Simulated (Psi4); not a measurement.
# U-wB97M-V/def2-SVPD run of C2H3BF (SMILES C=[C]BF)

What is the vertical electron affinity of C2H3BF at U-wB97M-V/def2-SVPD? 

Program for the calculation: Psi4 1.11.

1 further run of the same task is left out (set aside as unsound or not needed).

## 1. The molecule

The species is C2H3BF (7 atoms), meant as a doublet with charge 0. SMILES: `C=[C]BF`. The shape is that of a GFN2-xTB optimisation.

Bond lengths: C1–C2 1.284 Å, C2–B3 1.482 Å, B3–F4 1.336 Å, C1–H5 1.085 Å, C1–H6 1.085 Å, B3–H7 1.175 Å. Angles: C1–C2–B3 178.7°, C2–B3–F4 119.5°, C2–C1–H5 123.1°, C2–C1–H6 123.2°, C2–B3–H7 123.2°, F4–B3–H7 117.2°, H5–C1–H6 113.7°.

## 2. A single-point energy at U-wB97M-V/def2-SVPD

File job.json:

```json
{
 "schema_name": "qcschema_input",
 "schema_version": 1,
 "molecule": {
  "schema_name": "qcschema_molecule",
  "schema_version": 2,
  "symbols": ["C", "C", "B", "F", "H", "H", "H"],
  "geometry": [-1.39696114, 2.20495134, 0.21476737, -0.10525775, 0.16125033, 0.00396842, 1.37553165, -2.19580507, -0.30396245, 2.41820693, -3.28475974, 1.72205073, -0.5651037, 4.0744385, 0.0800488, -3.4196295, 2.22566274, 0.54868198, 1.6932135, -3.1857381, -2.26559265],
  "molecular_charge": 0,
  "molecular_multiplicity": 2,
  "fix_symmetry": "c1",
  "fix_com": true,
  "fix_orientation": true
 },
 "driver": "energy",
 "model": {
  "method": "wb97m-v",
  "basis": "def2-SVPD"
 },
 "keywords": {
  "reference": "uks",
  "puream": true,
  "e_convergence": 1e-09,
  "d_convergence": 1e-08,
  "scf_type": "pk",
  "dft_radial_points": 99,
  "dft_spherical_points": 590,
  "maxiter": 200
 }
}
```

Run with:

```sh
psi4 --qcschema job.json -n 1 --memory 1600MB
```

stdout:

```text
[...]
  Running in c1 symmetry.
[...]
  Nuclear repulsion =   88.617305534210885
[...]
  Multiplicity = 2
[...]
  Nalpha       = 15
  Nbeta        = 14
[...]
    Number of basis functions: 107
[...]
   @UKS iter   1:  -202.35005815293380   -8.19599e-01   4.02541e-03 ADIIS/DIIS
[...]
   @UKS iter  14:  -202.44914573976089   -1.01181e-11   6.25835e-09 DIIS
[...]
   @S^2 Observed:                7.579036873E-01
[...]
    Orbital Energies [Eh]
    ---------------------
    Alpha Occupied:
       1A    -24.919185     2A    -10.396078     3A    -10.386041
       4A     -6.969020     5A     -1.322307     6A     -0.910095
       7A     -0.729795     8A     -0.649628     9A     -0.595288
      10A     -0.581827    11A     -0.579498    12A     -0.565046
      13A     -0.458932    14A     -0.407045    15A     -0.341155
    Alpha Virtual:
      16A      0.043846    17A      0.062279    18A      0.083645
      19A      0.086493    20A      0.124755    21A      0.136770
      22A      0.157084    23A      0.159515    24A      0.188914
      25A      0.189461    26A      0.201336    27A      0.212785
[...]
  @UKS Final Energy:  -202.44914573976089
   => Energetics <=
    Nuclear Repulsion Energy =             88.6173055342108853
    One-Electron Energy =                -451.2509153673415767
    Two-Electron Energy =                 178.8450912305657994
    DFT Exchange-Correlation Energy =     -18.7790064517952828
    Empirical Dispersion Energy =           0.0000000000000000
    VV10 Nonlocal Energy =                  0.1183793145992655
    Total Energy =                       -202.4491457397608940
[...]
 Multipole Moments:
 ------------------------------------------------------------------------------------
     Multipole            Electronic (a.u.)      Nuclear  (a.u.)        Total (a.u.)
 ------------------------------------------------------------------------------------
 L = 1.  Multiply by 2.5417464519 to convert [e a0] to [Debye]
 Dipole X            :        -17.8320926           17.3366876           -0.4954050
 Dipole Y            :         23.9361326          -23.2302898            0.7058428
 Dipole Z            :        -13.8798678           13.6541972           -0.2256706
 Magnitude           :                                                    0.8913851
[...]
```

The result, in JSON:

```text
{
 "driver": "energy",
 "model": {
  "method": "wb97m-v",
  "basis": "def2-SVPD"
 },
 "success": true,
 "return_result": -202.4491457397609,
 "properties": {
  "calcinfo_nbasis": 107,
  "calcinfo_nmo": 107,
  "calcinfo_nalpha": 15,
  "calcinfo_nbeta": 14,
  "calcinfo_natom": 7,
  "nuclear_repulsion_energy": 88.61730553421089,
  "return_energy": -202.4491457397609,
  "scf_one_electron_energy": -451.2509153673416,
  "scf_two_electron_energy": 178.8450912305658,
  "scf_vv10_energy": 0.11837931459926554,
  "scf_xc_energy": -18.779006451795283,
  "scf_dipole_moment": [-0.495404978811532, 0.7058427662794138, -0.22567056801232788],
  "scf_total_energy": -202.4491457397609,
  "scf_iterations": 14
 }
}
```

Run time: 3.1 min. Hardware: 1 thread of Intel Xeon Platinum 8488C (Sapphire Rapids), shared host; peak memory 0.76 GiB.

## 3. The singlet anion at the same level

File c2h3bf.xyz:

```xyz
7
C2H3BF
C     -0.739240     1.166810     0.113650
C     -0.055700     0.085330     0.002100
B      0.727900    -1.161970    -0.160850
F      1.279660    -1.738220     0.911270
H     -0.299040     2.156100     0.042360
H     -1.809590     1.177770     0.290350
H      0.896010    -1.685820    -1.198900
```

File run_ase.py:

```python
import numpy as np
from ase.calculators.psi4 import Psi4
from ase.io import read

a = read('c2h3bf.xyz')
calc = Psi4(atoms=a, method='wb97m-v', basis='def2-SVPD', memory='1600MB', num_threads=1, charge=-1, multiplicity=1, label='psi4-calc')
calc.psi4.set_options({'puream': True, 'e_convergence': 1e-09, 'd_convergence': 1e-08, 'scf_type': 'pk', 'dft_radial_points': 99, 'dft_spherical_points': 590})
a.calc = calc

print(f'energy: {a.get_potential_energy():.6f} eV')
```

Run with:

```sh
python run_ase.py
```

psi4-calc.dat:

```text
[...]
  Running in c1 symmetry.
[...]
  Nuclear repulsion =   88.617305522116666
[...]
  Multiplicity = 1
[...]
  Nalpha       = 15
  Nbeta        = 15
[...]
    Number of basis functions: 107
[...]
   @RKS iter   1:  -202.26099803070687   -7.30539e-01   5.97261e-03 ADIIS/DIIS
[...]
   @RKS iter  12:  -202.50105749993463   -1.29035e-11   5.59594e-09 DIIS
[...]
    Orbital Energies [Eh]
    ---------------------
    Doubly Occupied:
       1A    -24.690337     2A    -10.145256     3A    -10.103190
       4A     -6.700381     5A     -1.096574     6A     -0.648244
       7A     -0.470171     8A     -0.417422     9A     -0.362525
      10A     -0.348039    11A     -0.330769    12A     -0.327542
      13A     -0.219940    14A     -0.158384    15A     -0.054539
[...]
  @RKS Final Energy:  -202.50105749993463
   => Energetics <=
    Nuclear Repulsion Energy =             88.6173055221166663
    One-Electron Energy =                -458.3072354885237019
    Two-Electron Energy =                 185.9695152956866195
    DFT Exchange-Correlation Energy =     -18.9013082921213851
    Empirical Dispersion Energy =           0.0000000000000000
    VV10 Nonlocal Energy =                  0.1206654629071522
    Total Energy =                       -202.5010574999346318
[...]
 Multipole Moments:
 ------------------------------------------------------------------------------------
     Multipole            Electronic (a.u.)      Nuclear  (a.u.)        Total (a.u.)
 ------------------------------------------------------------------------------------
 L = 1.  Multiply by 2.5417464519 to convert [e a0] to [Debye]
 Dipole X            :          3.5344286           -3.3842497            0.1501789
 Dipole Y            :         -4.8886255            4.7604221           -0.1282035
 Dipole Z            :          2.1784744           -1.7760239            0.4024505
 Magnitude           :                                                    0.4482814
[...]
```

The script printed:

```text
energy: -5510.334446 eV
```

Run time: 2.2 min. Hardware: 1 thread of Intel Xeon Platinum 8488C (Sapphire Rapids), shared host; peak memory 0.76 GiB.

## 4. What came out

Level: U-wB97M-V/def2-SVPD.

| quantity | value |
| --- | --- |
| doublet C2H3BF: total energy | -202.44915 Eh |
| doublet C2H3BF: dipole moment | 2.27 D |
| doublet C2H3BF: HOMO energy (highest over α and β) | -9.28 eV |
| doublet C2H3BF: LUMO energy (lowest over α and β) | -1.36 eV |
| doublet C2H3BF: ⟨S²⟩ | 0.758 |
| singlet anion: total energy | -202.50106 Eh |
| singlet anion: HOMO energy | -1.48 eV |
| singlet anion: LUMO energy | 5.32 eV |
| singlet anion: HOMO–LUMO gap (to an unbound level, set by the basis) | 6.81 eV |
| vertical electron affinity (to the singlet anion) | 1.413 eV |

At fixed nuclei the extra electron is bound by 1.41 eV (33 kcal/mol).
